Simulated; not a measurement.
# ZnSe (element-swapped structure): how the settings move a single-point run

How sensitive is a single-point run of ZnSe (element-swapped structure) to its settings? A reference run comes first, then four runs with altered input.

Program: an electronic-structure code. Level of theory: reference: DFT PBE, plane waves, PAW, scalar-relativistic, no spin polarisation. These are calculated values, not measurements.

### 1 The system as given

Symmetry: F-43m, No. 216, cubic system. Conventional cell: a = 5.605 Å, b = 5.605 Å, c = 5.605 Å, α = 90.00°, β = 90.00°, γ = 90.00°. Zn (site symmetry -43m) has 4 Se at 2.43 Å as nearest neighbours. Around Se (site symmetry -43m) lie 4 Zn at 2.43 Å.

Coordinates:

```
CELL_PARAMETERS angstrom
0.00000 2.80252 2.80252
2.80252 0.00000 2.80252
2.80252 2.80252 0.00000
ATOMIC_POSITIONS crystal
Zn 0.00000 0.00000 0.00000
Se 0.25000 0.25000 0.25000
```

### 2 Baseline

input.yaml

```yaml
crystal:
  lattice:
    - [0.0, 2.802515, 2.802515]
    - [2.802515, 0.0, 2.802515]
    - [2.802515, 2.802515, 0.0]
  atoms:
    - { symbol: Zn, position: [0.0, 0.0, 0.0] }
    - { symbol: Se, position: [0.25, 0.25, 0.25] }
  symmetry: { tolerance: 0.0003 }
kpoints:
  mp_grid: { grid: [6, 6, 6], shift: [0, 0, 0] }
magnetization:
  spin_polarized: false
scf:
  occupations: { method: fermi_dirac }
hamiltonian:
  pseudopotentials: { kind: paw }
  xc: pbe
basis:
  ecutwfc: 420
output:
  forces: true
  stress: true
  eigenvalues: true
  write_density: true
  write_potential: true
  elf: true
  volumetric_format: npy
```

The run is started by

```
> dft run input.yaml --threads 1 --pin off --max-ram 2560MiB --backend cpu --events-out ev --progress --plain --runs-dir out
```

### 3 A further run, with the input changed

Edit input.yaml of step 2 so:

```diff
@@ -14,3 +14,4 @@
 scf:
-  occupations: { method: fermi_dirac }
+  occupations: { method: tetrahedron_uncorrected }
+  algorithm: direct_min
 hamiltonian:
@@ -24,5 +25 @@
   eigenvalues: true
-  write_density: true
-  write_potential: true
-  elf: true
-  volumetric_format: npy
```

### 5 Changing settings: mp_grid.grid [2, 2, 2]

Edit input.yaml of step 2 so:

```diff
@@ -10,3 +10,3 @@
 kpoints:
-  mp_grid: { grid: [6, 6, 6], shift: [0, 0, 0] }
+  mp_grid: { grid: [2, 2, 2], shift: [0, 0, 0] }
 magnetization:
```

### 6 Changing settings: symmetry.detect false, preconditioner local_kerker, accuracy medium, tolerance left out

Edit input.yaml of step 2 so:

```diff
@@ -8,3 +8,3 @@
     - { symbol: Se, position: [0.25, 0.25, 0.25] }
-  symmetry: { tolerance: 0.0003 }
+  symmetry: { detect: false }
 kpoints:
@@ -15,2 +15,3 @@
   occupations: { method: fermi_dirac }
+  mixing: { preconditioner: local_kerker }
 hamiltonian:
@@ -28 +29,2 @@
   volumetric_format: npy
+accuracy: medium
```

### 7 Variant: mixing.algorithm msr1, mixing.beta 0.5, mixing.ndim 4, dispersion d4

Edit input.yaml of step 2 so:

```diff
@@ -15,2 +15,3 @@
   occupations: { method: fermi_dirac }
+  mixing: { algorithm: msr1, beta: 0.5, ndim: 4 }
 hamiltonian:
@@ -18,2 +19,3 @@
   xc: pbe
+  dispersion: d4
 basis:
```

(Steps that only read results are left out.)

**Question.** What will these runs give? Wanted: for each run, ending; energy change; pressure; gap; force.

The runs gave:

| run | ending | energy change | pressure (GPa) | gap (eV) | force (eV/Å) | cycles | time |
| --- | --- | --- | --- | --- | --- | --- | --- |
| reference | converged | 0 | 4.5 | 1.42 | 0.00 | 6 | 1.7 s |
| 1: occupations.method tetrahedron_uncorrected, scf.algorithm direct_min | refused | - | - | - | - | - | 0.01 s |
| 2: mp_grid.grid [2, 2, 2] | converged | +759.2 meV/atom | 10.7 | 1.31 | 0.00 | 7 | 0.59 s |
| 3: symmetry.detect false, preconditioner local_kerker, accuracy medium, tolerance left out | converged | 0.0 meV/atom | 4.5 | 1.42 | 0.00 | 6 | 9.6 s |
| 4: mixing.algorithm msr1, mixing.beta 0.5, mixing.ndim 4, dispersion d4 | converged | -328.5 meV/atom (offset of the dispersion model) | 2.0 | 1.42 | 0.00 | 7 | 1.8 s |

Times don't compare one to one where runs were asked for different outputs or read a saved state (see the inputs); cycles may leave out searches for a lower state.

Residual by cycle in the longest SCF loop of each run; runs are numbered as in the table. The quantity is the density residual dr2, in eV.

| cycle | reference | run 2 | run 3 | run 4 |
| --- | --- | --- | --- | --- |
| 1 | 2.2e-4 | 0.143 | 2.2e-4 | 2.2e-4 |
| 2 | 2.3e-5 | 0.00888 | 1.1e-4 | 9.5e-5 |
| 3 | 3.7e-6 | 0.00212 | 9.9e-6 | 1.6e-5 |
| 4 | 5.8e-7 | 4.7e-4 | 1.3e-6 | 1.9e-6 |
| 5 | 1.4e-7 | 2.3e-5 | 1.0e-6 | 1.1e-6 |
| 6 | 3.9e-9 | 6.5e-7 | 4.7e-8 | 1.4e-7 |
| 7 | - | 3.8e-9 | - | 6.6e-9 |

Of the converged runs whose energies compare with the reference's, «mp_grid.grid [2, 2, 2]» moves the energy most (+759.2 meV/atom). 1 of the 4 altered inputs did not end normally.

The reference has limits of its own: the structure is made up and not relaxed.

Run times: 4 of the runs behind this (inputs of 2 atoms) took 0.59 to 9.6 s of wall time each, on one thread (processor not recorded). The program was a development build.
